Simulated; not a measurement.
# MoWO4: random occupations of a lattice, part 2 of 4

This session takes MoWO4 and sets out to place the elements on a lattice in several ways and compare the relaxed cells.

DFT PBEsol, scalar-relativistic, plane waves, PAW. Earlier steps stand in the parts before.

### Step 4. Single point of the final cell

input.yaml

```yaml
crystal:
  lattice:
    - [0.001284, -4.92643, 2.687368]
    - [-4.926417, 0.001288, 2.68737]
    - [-4.924525, -4.924545, -2.686308]
  atoms:
    - { symbol: O, position: [0.2371166929, 0.2379535388, 0.4818255442] }
    - { symbol: O, position: [0.5740492707, 0.5748880058, 0.1463351297] }
    - { symbol: O, position: [0.9073198291, 0.9081592486, 0.8084815306] }
    - { symbol: O, position: [0.0917984757, 0.0926269469, 0.19072689] }
    - { symbol: O, position: [0.4250720987, 0.425901126, 0.852871455] }
    - { symbol: O, position: [0.7620051493, 0.7628355899, 0.5173846165] }
    - { symbol: O, position: [0.6121525022, 0.0499352772, 0.1688774839] }
    - { symbol: O, position: [0.9500210008, 0.3877997028, 0.8303361654] }
    - { symbol: O, position: [0.2818176348, 0.7181368326, 0.4996049432] }
    - { symbol: O, position: [0.0490978199, 0.6129850495, 0.1688754276] }
    - { symbol: O, position: [0.386963586, 0.950852685, 0.8303338226] }
    - { symbol: O, position: [0.7173021401, 0.2826516121, 0.4996012425] }
    - { symbol: Mo, position: [0.999546571, 0.0003808804, 0.9996195795] }
    - { symbol: Mo, position: [0.3335173523, 0.3343510705, 0.1659256328] }
    - { symbol: Mo, position: [0.6655785487, 0.6664123237, 0.833307465] }
    - { symbol: W, position: [0.3289475917, 0.3297810574, 0.6719615735] }
    - { symbol: W, position: [0.6701473439, 0.670982467, 0.3272716617] }
    - { symbol: W, position: [0.9995498709, 0.0003844393, 0.4996155983] }
basis:
  ecutwfc: 420
kpoints:
  mp_grid: { grid: [7, 7, 5] }
hamiltonian:
  xc: pbesol
scf:
  occupations: { method: gaussian, width: 0.1 }
  n_extra_bands: 9
output:
  forces: true
  stress: true
  eigenvalues: true
  populations: true
  dos:
    method: { smearing: { sigma: 0.1, scheme: gaussian } }
    projected: true
    de: 0.02
  write_density: true
  write_potential: true
  elf: true
  volumetric_format: npy
```

Started as:

```
$ dft run input.yaml --threads 4 --pin off --max-ram 9216MiB --backend cpu --events-out ev --progress --plain --runs-dir out
```

What it wrote, shortened:

```text
Warning: the atoms were moved onto the symmetric positions of the space group found under crystal.symmetry.tolerance 1.0e-5 (fractional; no operation is sought that the atoms, as they stand in a round, miss by more than twice it, and no atom is moved by as much as it), and the run uses [...]
Warning: RAYON_NUM_THREADS=4 ignored (pool sized by the plan → 4); use --threads N
scf.n_extra_bands = 9 over 78 filled bands (N_el = 156.0): the run solves 87 bands
[...]
Pseudopotentials: kind: paw
Pseudopotential: O, paw, valence charge 6, recommended cutoff 420 eV (normal), O.paw
[...]
        0.096046       0.096045      -0.117162
  P = ⅓ Tr σ = 0.0922 GPa (0.922 kbar)
--- Band table (eV; the first three rows and the last of 72) ---
[...]
--- Löwdin populations: 18 sites ---
  site symbol       q [e]
     0      O      6.5966
     1      O      6.5747
     2      O      6.5743
     3      O      6.5743
     4      O      6.5747
     5      O      6.5966
     6      O      6.5649
     7      O      6.5649
     8      O      6.6116
     9      O      6.5649
    10      O      6.5649
    11      O      6.6116
    12     Mo     12.8821
    13     Mo     12.8587
    14     Mo     12.8587
    15      W     12.5992
    16      W     12.5992
    17      W     12.5727
  spilling = 0.004202 (of n_electrons = 156.000000)
```

It took 25 s on 4 threads of Intel Xeon 6975P-C (Granite Rapids), shared host; peak memory 1.2 GiB.

Site by site:

```csv
atom,Löwdin electrons
O1,6.60
O2,6.57
O3,6.57
O4,6.57
O5,6.57
O6,6.60
O7,6.56
O8,6.56
O9,6.61
O10,6.56
O11,6.56
O12,6.61
Mo13,12.88
Mo14,12.86
Mo15,12.86
W16,12.60
W17,12.60
W18,12.57
```

The Löwdin counts miss 0.66 of the 156 electrons, which the atomic orbitals do not span, so they are no charges.

From dos.tsv and pdos.tsv, broadened by 0.1 eV: states an atom by window (eV from the Fermi level), up to where the solved bands end:

```csv
from,to,total,O 2p,Mo 4d,W 5d,O 2s,Mo 5s
-8,-7,0.661,0.438,0.090,0.102,0.007,0.007
-7,-6,0.637,0.462,0.072,0.071,0.011,0.004
-6,-5,0.702,0.545,0.066,0.065,0.009,0.003
-5,-4,0.847,0.708,0.062,0.054,0.005,0.001
-4,-3,0.593,0.542,0.023,0.019,0.002,0.000
-3,-2,0.112,0.059,0.029,0.021,0.001,0.000
-2,-1,0.178,0.044,0.080,0.049,0.001,0.001
-1,0,0.406,0.073,0.183,0.140,0.002,0.001
0,1,0.355,0.072,0.159,0.112,0.003,0.001
```

The projections are the largest ones alone and need not add up to the total; deeper states lie under the table's range.

Axes a, b and c in the maps are those of this run's conventional cell (a, b, c = 8.798, 6.969, 7.464 Å).

Density in a lattice plane of the grid's cell (edges 8.80 and 7.46 Å, at 0.500 of the third edge), which holds O and Mo and W.

Ten even steps from '0' (0.11 e/Å³) to '9' (7.32 e/Å³):
```
013310000147730000002331
169510000012113520158840
376201100000049720388710
111246410000155201354100
002656400000011000010000
004764100000121000110000
002321232003664114751000
000003983137472138830000
000015731146630023212320
000001100012100000146740
000001100011000000465610
100145310255100001464112
302788302794000000110277
104885102531122000001695
013320000003774100001321
000000000038883000000000
```
Columns run along the first of these edges and rows up along the second, over one cell in 24 and 16 even steps from the bottom left corner. Atoms in the plane (fractional): O at (0.74, 0.52), O at (0.07, 0.85), O at (0.41, 0.19), O at (0.59, 0.81), O at (0.93, 0.15), O at (0.26, 0.48), Mo at (0.50, 0.00), Mo at (0.83, 0.83), Mo at (0.17, 0.17), W at (0.83, 0.33), W at (0.17, 0.67), W at (0.50, 0.50).

ELF in the same plane.

Ten even steps from '0' (0.00) to '9' (0.83):
```
269994112598853675136674
784883233466369996387772
978834543321793692674844
996478853213998833888526
325714831003774333222102
238657346412345334798300
347854899727778258788312
432159559455065495595123
321388785287772799845874
200389743344321464375683
320122233347730013841752
962588833889931235887469
945847629639712333543887
727778369995376433238848
247663157636889521149996
321342001278287210024312
```
Columns run along the first of these edges and rows up along the second, over one cell in 24 and 16 even steps from the bottom left corner. Atoms in the plane (fractional): O at (0.74, 0.52), O at (0.07, 0.85), O at (0.41, 0.19), O at (0.59, 0.81), O at (0.93, 0.15), O at (0.26, 0.48), Mo at (0.50, 0.00), Mo at (0.83, 0.83), Mo at (0.17, 0.17), W at (0.83, 0.33), W at (0.17, 0.67), W at (0.50, 0.50).

Both are smooth fields of the valence electrons: close to the nuclei they are not physical.

Maxima of ELF outside the ion cores: 0.84 in the shell around O, 0.6 Å from O; 0.83 beside O, off the lines to its neighbours, 0.6 Å from O.

(Continued in part 3 of 4.)
